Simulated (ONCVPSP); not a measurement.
# Cobalt: generating and testing an ONCV potential

Task: generate the file, and judge it by its errors in other configurations, its logarithmic derivatives, its ghosts and its cutoff.

Program: ONCVPSP 4.0.1.1 (patched build). Reference atom: LDA (Perdew-Wang 92), scalar-relativistic, spherical and spin-unpolarised. All values are calculated.

## (1) Settings

Typed settings, in words:

```
element                 : cobalt (Co, Z = 27)
type                    : optimised norm-conserving Vanderbilt (ONCV)
frozen core             : [Ne]
valence charge          : 17
reference configuration : 3s2 3p6 3d7 4s2
partial waves           : 3s+4s: rc 1.15 bohr, ncon 4, nbas 8, qcut 13.2 1/bohr, 2 projectors; 3p: rc 0.80 bohr, ncon 4, nbas 7, qcut 10.1 1/bohr, 1 projector; 3d: rc 1.45 bohr, ncon 4, nbas 9, qcut 8.5 1/bohr, 2 projectors, debl 1.9 Ha
local potential         : polynomial inside 0.75 bohr (lpopt 5, dvloc0 1 Ha)
core correction         : Teter function, fcfact 3.25, rcfact 1.2
```

An earlier all-electron run gives the scale for the radii.

All-electron outer shells of the reference configuration (LDA (PZ), scalar-relativistic, ld1.x):

| shell | level (eV) | outermost node (bohr) | outermost maximum (bohr) |
| --- | --- | --- | --- |
| 2p | -769.46 | – | 0.17 |
| 3s | -101.87 | 0.31 | 0.67 |
| 3p | -65.51 | 0.28 | 0.68 |
| 3d | -8.46 | – | 0.66 |
| 4s | -5.68 | 0.96 | 2.29 |
| 4p | -1.39 | 1.05 | 3.21 |

## (2) Generating the potential

The input, Co.dat:

```
# ATOM AND REFERENCE CONFIGURATION
# atsym  z   nc   nv     iexc    psfile
  Co 27.00    3    4  -001012      upf
#
#   n    l    f
    1    0    2.00
    2    0    2.00
    2    1    6.00
    3    0    2.00
    3    1    6.00
    3    2    7.00
    4    0    2.00
#
# PSEUDOPOTENTIAL AND OPTIMIZATION
# lmax
    2
#
#   l,   rc,      ep,       ncon, nbas, qcut
    0    1.15    0.00    4    8   13.20
    1    0.80    0.00    4    7   10.10
    2    1.45    0.00    4    9    8.50
#
# LOCAL POTENTIAL
# lloc, lpopt,  rc(5),   dvloc0
    4    5    0.75    1.00
#
# VANDERBILT-KLEINMAN-BYLANDER PROJECTORs
# l, nproj, debl
    0    2    2.90
    1    1    3.10
    2    2    1.90
#
# MODEL CORE CHARGE
# icmod, fcfact, rcfact
    3    3.25    1.20
#
# LOG DERIVATIVE ANALYSIS
# epsh1, epsh2, depsh
   -5.00    5.00    0.04
#
# OUTPUT GRID
# rlmax, drl
    6.00    0.01
#
# TEST CONFIGURATIONS
# ncnf
    4
# nvcnf
#   n    l    f
    4
    3    0    2.00
    3    1    6.00
    3    2    7.00
    4    0    1.00
#
    4
    3    0    2.00
    3    1    6.00
    3    2    7.00
    4    0    0.00
#
    4
    3    0    2.00
    3    1    6.00
    3    2    6.00
    4    0    0.00
#
    4
    3    0    2.00
    3    1    6.00
    3    2    7.00
    4    0    1.50
#
```

Launch:

```bash
$ oncvpsp.x < Co.dat > Co.out
```

What the program wrote to Co.out (without the consistency checks and plot data):

```text
ONCVPSP  (Optimized Norm-Conservinng Vanderbilt PSeudopotential)
scalar-relativistic version 4.0.1.1, modified

#   n    l    f        energy (Ha)
    1    0    2.00    -2.7843962E+02
    2    0    2.00    -3.2967196E+01
    2    1    6.00    -2.8276502E+01
    3    0    2.00    -3.7437557E+00
    3    1    6.00    -2.4076513E+00
    3    2    7.00    -3.1094340E-01
    4    0    2.00    -2.0850416E-01

Reference configufation results
  iterations    30
  all-electron total energy (Ha)   -1.39077762D+03

Begin loop to  construct optimized pseudo wave functions
and semi-local pseudopoentials for all angular momenta

Calculating optimized projector #   1

 for l=   0

    Fraction of norm inside rc  0.894346
    Optimizing pswf for qcut=  13.22 a_B^-1,  ecut=  87.34 Ha
    Residual kinetic energy error=  3.37D-08 Ha

    Energy error per electron        Cutoff
         Ha          eV             Ha
         0.01000     0.27211       40.04
         0.00100     0.02721       51.75
         0.00010     0.00272       61.86
         0.00001     0.00027       69.95

Calculating optimized projector #   2

 for l=   0

    Fraction of norm inside rc  0.031144
    Optimizing pswf for qcut=  13.22 a_B^-1,  ecut=  87.34 Ha
    Residual kinetic energy error=  6.34D-09 Ha

    Energy error per electron        Cutoff
         Ha          eV             Ha
         0.01000     0.27211       26.43
         0.00100     0.02721       42.58
         0.00010     0.00272       55.21
         0.00001     0.00027       65.36

Calculating optimized projector #   1

 for l=   1

    Fraction of norm inside rc  0.538269
    Optimizing pswf for qcut=  10.11 a_B^-1,  ecut=  51.14 Ha
    Residual kinetic energy error=  1.72D-03 Ha

    Energy error per electron        Cutoff
         Ha          eV             Ha
         0.01000     0.27211       27.50
         0.00100     0.02721       69.51
         0.00010     0.00272      208.14
         0.00001     0.00027      245.06

   Wellstate for l =  2  n =  5
     eigenvalue =   1.5891
     asymptotic potential =   2.0891
     half-point radius =  4.0502

Calculating optimized projector #   1

 for l=   2

    Fraction of norm inside rc  0.790875
    Optimizing pswf for qcut=   8.51 a_B^-1,  ecut=  36.17 Ha
    Residual kinetic energy error=  1.31D-03 Ha

    Energy error per electron        Cutoff
         Ha          eV             Ha
         0.01000     0.27211       30.90
         0.00100     0.02721       39.15
         0.00010     0.00272      138.90
         0.00001     0.00027      181.01

Calculating optimized projector #   2

 for l=   2

    Fraction of norm inside rc  0.073004
    Optimizing pswf for qcut=   8.51 a_B^-1,  ecut=  36.17 Ha
    Residual kinetic energy error=  1.66D-03 Ha

    Energy error per electron        Cutoff
         Ha          eV             Ha
         0.01000     0.27211       30.63
         0.00100     0.02721       38.55
         0.00010     0.00272      116.72
         0.00001     0.00027      180.67

Construct Vanderbilt / Kleinmman-Bylander projectors

B matrix Hermiticity error, ll=   0
   1   2    3.6776E-04

  Orthonormal projector coefficients  2.3382E+01  2.9768E+00

B matrix Hermiticity error, ll=   2
   1   2   -1.6541E-04

  Orthonormal projector coefficients -6.3361E+00 -4.3062E+00

Model core correction analysis
  based on d2Exc/dn_idn_j

d2excae - all-electron derivatives

   -4.107385D-02   -3.845233D-02   -2.861423D-02   -2.256205D-03
   -3.845246D-02   -3.691757D-02   -2.807821D-02   -2.740832D-03
   -2.861455D-02   -2.807842D-02   -2.542895D-02   -7.106564D-03
   -2.256203D-03   -2.740763D-03   -7.105186D-03   -2.904129D-02

d2excps - pseudofunction derivatives with no core correction

   -4.585881D-02   -4.300574D-02   -2.986808D-02   -2.670552D-03
   -4.300598D-02   -4.086908D-02   -2.970240D-02   -3.095643D-03
   -2.986837D-02   -2.970258D-02   -2.756902D-02   -7.017707D-03
   -2.670596D-03   -3.095599D-03   -7.016330D-03   -2.906981D-02

rms 2nd derivative error    2.418549E-03

rmatch, rhocmatch    0.4087   39.8061

Teter function model core charge with specified parameters

d2excps - pseudofunction derivatives with core correction

   -4.279953D-02   -4.066782D-02   -2.935514D-02   -2.464116D-03
   -4.066793D-02   -3.897989D-02   -2.926048D-02   -2.938628D-03
   -2.935536D-02   -2.926061D-02   -2.744114D-02   -6.984301D-03
   -2.464125D-03   -2.938569D-03   -6.982924D-03   -2.905582D-02

rms 2nd derivative error    1.254609E-03

Pseudoatom total energy -141.523855

Diagnostic tests using Vanderbilt-Kleinman-Bylander pseudopotentials
  1 or more projectors used as specified by nproj input data

   l    rcore       rmatch      e in        delta e   norm test  slope test

   0   1.1504842   1.1854154  -3.7437557   0.0000005   1.0001947   1.0001954
   0   1.1504842   1.1854154  -0.2085042   0.0000079   1.0000708   1.0000592

   1   0.8035295   0.8279264  -2.4076513  -0.0000784   0.9999968   1.0000687

   2   1.4527869   1.4968967  -0.3109434  -0.0000049   1.0001071   1.0001139
   2   1.4527869   1.4968967   1.5890566   0.0000270   1.0002258   1.0002258

 Testing for bound ghosts
   n   l    E NL Schr. Eq   E Basis Diag.   E Cutoff

   1   0       -3.743755       -3.743742    199.04
   2   0       -0.208496        0.047158    199.04

   2   1       -2.407730       -2.398856    238.07

   3   2       -0.310948       -0.308488    210.09

 Testing for highly-localized positive-energy ghosts
       l    <radius>/rc     E Basis Diag.   E Cutoff

Test configuration 0

   n   l     f        eae           eps        diff
   1   0  2.0000 -278.43961764
   2   0  2.0000  -32.96719592
   2   1  6.0000  -28.27650171
   3   0  2.0000   -3.74375572   -3.74375525    4.78D-07
   3   1  6.0000   -2.40765133   -2.40772973   -7.84D-05
   3   2  7.0000   -0.31094340   -0.31094826   -4.86D-06
   4   0  2.0000   -0.20850416   -0.20849624    7.92D-06

    Total energies and differences
      AE_ref= -1.39077762D+03  AE_tst= -1.39077762D+03  dif=  0.00D+00
      PS_ref= -1.41523855D+02  PS_tst= -1.41523855D+02  dif= -2.84D-14
      PSP excitation error=  2.84D-14

Test configuration 1

   n   l     f        eae           eps        diff
   1   0  2.0000 -278.76873356
   2   0  2.0000  -33.28926021
   2   1  6.0000  -28.59917884
   3   0  2.0000   -4.07085381   -4.07124259   -3.89D-04
   3   1  6.0000   -2.73511712   -2.73542285   -3.06D-04
   3   2  7.0000   -0.63530746   -0.63598733   -6.80D-04
   4   0  1.0000   -0.48042691   -0.48024096    1.86D-04

    Total energies and differences
      AE_ref= -1.39077762D+03  AE_tst= -1.39043626D+03  dif=  3.41D-01
      PS_ref= -1.41523855D+02  PS_tst= -1.41182549D+02  dif=  3.41D-01
      PSP excitation error=  5.11D-05

Test configuration 2

   n   l     f        eae           eps        diff
   1   0  2.0000 -279.15070235
   2   0  2.0000  -33.66025973
   2   1  6.0000  -28.97112778
   3   0  2.0000   -4.44798890   -4.44921411   -1.23D-03
   3   1  6.0000   -3.11245936   -3.11333817   -8.79D-04
   3   2  7.0000   -1.00676468   -1.00854044   -1.78D-03

    Total energies and differences
      AE_ref= -1.39077762D+03  AE_tst= -1.38980865D+03  dif=  9.69D-01
      PS_ref= -1.41523855D+02  PS_tst= -1.40555235D+02  dif=  9.69D-01
      PSP excitation error=  3.49D-04

Test configuration 3

   n   l     f        eae           eps        diff
   1   0  2.0000 -279.88273275
   2   0  2.0000  -34.41401654
   2   1  6.0000  -29.72276643
   3   0  2.0000   -5.15475253   -5.15360930    1.14D-03
   3   1  6.0000   -3.81085402   -3.80983119    1.02D-03
   3   2  6.0000   -1.67140736   -1.66590548    5.50D-03

    Total energies and differences
      AE_ref= -1.39077762D+03  AE_tst= -1.38847857D+03  dif=  2.30D+00
      PS_ref= -1.41523855D+02  PS_tst= -1.39226033D+02  dif=  2.30D+00
      PSP excitation error=  1.23D-03

Test configuration 4

   n   l     f        eae           eps        diff
   1   0  2.0000 -278.59656060
   2   0  2.0000  -33.12107664
   2   1  6.0000  -28.43064869
   3   0  2.0000   -3.90002003   -3.90016905   -1.49D-04
   3   1  6.0000   -2.56411223   -2.56427120   -1.59D-04
   3   2  7.0000   -0.46616428   -0.46646650   -3.02D-04
   4   0  1.5000   -0.33985499   -0.33977647    7.85D-05

    Total energies and differences
      AE_ref= -1.39077762D+03  AE_tst= -1.39064098D+03  dif=  1.37D-01
      PS_ref= -1.41523855D+02  PS_tst= -1.41387228D+02  dif=  1.37D-01
      PSP excitation error=  6.57D-06
```

It took 3.1 s on 1 thread of Neoverse-V2, shared host.

All-electron and pseudo partial waves u(r) = r·R(r), from the program's wave files:

```
r (bohr)   3d AE   3d PS
   0.072  0.0380  0.0035
   0.145  0.1786  0.0272
   0.217  0.3668  0.0851
   0.290  0.5539  0.1853
   0.362  0.7073  0.3225
   0.435  0.8218  0.4896
   0.507  0.8957  0.6645
   0.580  0.9366  0.8306
   0.652  0.9505  0.9631
   0.725  0.9449  1.0518
   0.798  0.9253  1.0905
   0.870  0.8968  1.0829
   0.942  0.8624  1.0384
   1.015  0.8241  0.9667
   1.088  0.7842  0.8815
   1.160  0.7443  0.7981
   1.232  0.7048  0.7266
   1.305  0.6656  0.6708
   1.378  0.6278  0.6282
   1.450  0.5921  0.5920
   1.522  0.5580  0.5579
   1.595  0.5251  0.5251
   1.668  0.4940  0.4940
   1.740  0.4651  0.4650
   1.812  0.4377  0.4377
   1.885  0.4116  0.4116
```

Densities times 4π (e/bohr³); a dash where the program caps the true core:

```
r (bohr)  pseudo valence  true core  model core
   0.072           5.526          –       120.8
   0.217           18.05          –       68.82
   0.362           35.31      83.42       20.78
   0.507            45.5      8.053        2.69
   0.652           42.34     0.7244     0.06714
   0.798           29.57    0.06239    0.002537
   0.942           17.25   0.005601   0.0001527
   1.088           8.921   0.000492   0.0001186
   1.232           4.589  4.534e-05   3.882e-07
   1.378           2.569  4.118e-06   8.103e-06
   1.522           1.581  3.611e-07           0
   1.668           1.029          0           0
   1.812           0.713          0           0
```

## (3) Transferability, from the output's test configurations

Excitation and ionisation energies from 3s2 3p6 3d7 4s2, with the error of the potential.

```csv
valence configuration,charge,ΔE all-electron (eV),error AE − PS (meV)
3s2 3p6 3d7 4s1,+1,9.289,+1.4
3s2 3p6 3d7 4s0,+2,26.367,+9.5
3s2 3p6 3d6 4s0,+3,62.560,+33
3s2 3p6 3d7 4s1.5,+0.5,3.718,+0.2
```

## (4) Does it scatter like the atom?

Taken from the files of the generation run. The phase is arctan(r·R′/R) of the radial function R, unwrapped, with energies in Ha. A pole is an energy at which the radial function vanishes at the test radius. The pseudo phase is shifted by a multiple of π to meet the all-electron one at the reference energy. Levels narrower than the energy grid can be missing from the poles. The last column is the largest difference on the grid between −0.5 and +0.5 Ha.

| channel | radius (bohr) | reference (Ha) | poles AE | poles PS | window around the reference with phases within 0.05 rad (Ha) | largest difference near zero (rad) |
| --- | --- | --- | --- | --- | --- | --- |
| s | 1.16 | -0.21 | -2.47 | -2.47 | the whole range | 0.000 |
| p | 0.81 | -2.41 | 4.82 | 4.42 | the whole range | 0.003 |
| d | 1.47 | -0.31 | 0.31 | 0.31 | the whole range | 0.000 |

Phases (rad) along the scan:

```
E (Ha)    p AE    p PS    s AE    s PS
 -4.96  -0.211  -0.220  -0.165  -0.165
 -4.48  -0.412  -0.417  -0.790  -0.790
 -4.00  -0.595  -0.598  -1.160  -1.160
 -3.52  -0.753  -0.754  -1.357  -1.357
 -3.04  -0.885  -0.885  -1.476  -1.477
 -2.56  -0.993  -0.994  -1.558  -1.558
 -2.08  -1.083  -1.083  -1.619  -1.619
 -1.60  -1.157  -1.157  -1.670  -1.670
 -1.12  -1.218  -1.219  -1.716  -1.716
 -0.64  -1.270  -1.272  -1.759  -1.759
 -0.16  -1.315  -1.317  -1.804  -1.804
  0.32  -1.353  -1.356  -1.851  -1.851
  0.80  -1.387  -1.391  -1.905  -1.905
  1.28  -1.417  -1.422  -1.969  -1.969
  1.76  -1.444  -1.450  -2.050  -2.050
  2.24  -1.468  -1.475  -2.155  -2.156
  2.72  -1.490  -1.498  -2.302  -2.302
  3.20  -1.511  -1.520  -2.511  -2.512
  3.68  -1.530  -1.541  -2.807  -2.809
  4.16  -1.548  -1.560  -3.179  -3.183
  4.64  -1.565  -1.579  -3.548  -3.553
```

## (5) Plane-wave cutoff and ghosts

Read off the output, the cutoffs (Ha) at which the residual kinetic energy of the hardest occupied pseudo-wave falls to 1 and 0.1 mHa per electron: 70 Ha and 208 Ha.

The program's own ghost test: no bound ghost flagged; no localised positive-energy state flagged.

Cutoff (Ha) at which the first wave of each channel reaches a given error (Ha per electron):

```
  error     s      p      d
1.0e-02  40.0   27.5   30.9
3.2e-03  46.3   32.9   33.9
1.0e-03  51.8   69.5   39.1
3.2e-04  57.1  177.4   94.3
1.0e-04  61.9  208.1  138.9
3.2e-05  66.2  227.3  150.6
1.0e-05  69.9  245.1  181.0
```

## (6) What came out

| quantity | value |
| --- | --- |
| cutoffs for 1 and 0.1 mHa per electron, occupied waves | 70 Ha and 208 Ha |
| bound ghosts | none found |
| GHOST(+) flags | none at low energy |
| largest test error (AE − PS) | +33 meV, for 3s2 3p6 3d6 4s0 |
| largest phase difference near zero energy, channels read | 0.003 rad |
| rms error of d²Exc/dn², without and with the model core | 2.42 and 1.25 mHa |

By total energies transferability is fair: the largest error is 33 meV on 62.6 eV, for 3s2 3p6 3d6 4s0. That test lies far up in energy; among those under 40 eV, nearer to bonding, the largest error is 9.5 meV. The potential is very hard: the looser tolerance needs 70 Ha. The tighter tolerance needs 208 Ha, and converged work needs a cutoff nearer that. At the looser tolerance the 3p wave is the slowest; 3s needs 52 Ha. It is free of bound ghosts as far as tested. Near zero energy the phases of the channels with partial waves agree within 0.003 rad.
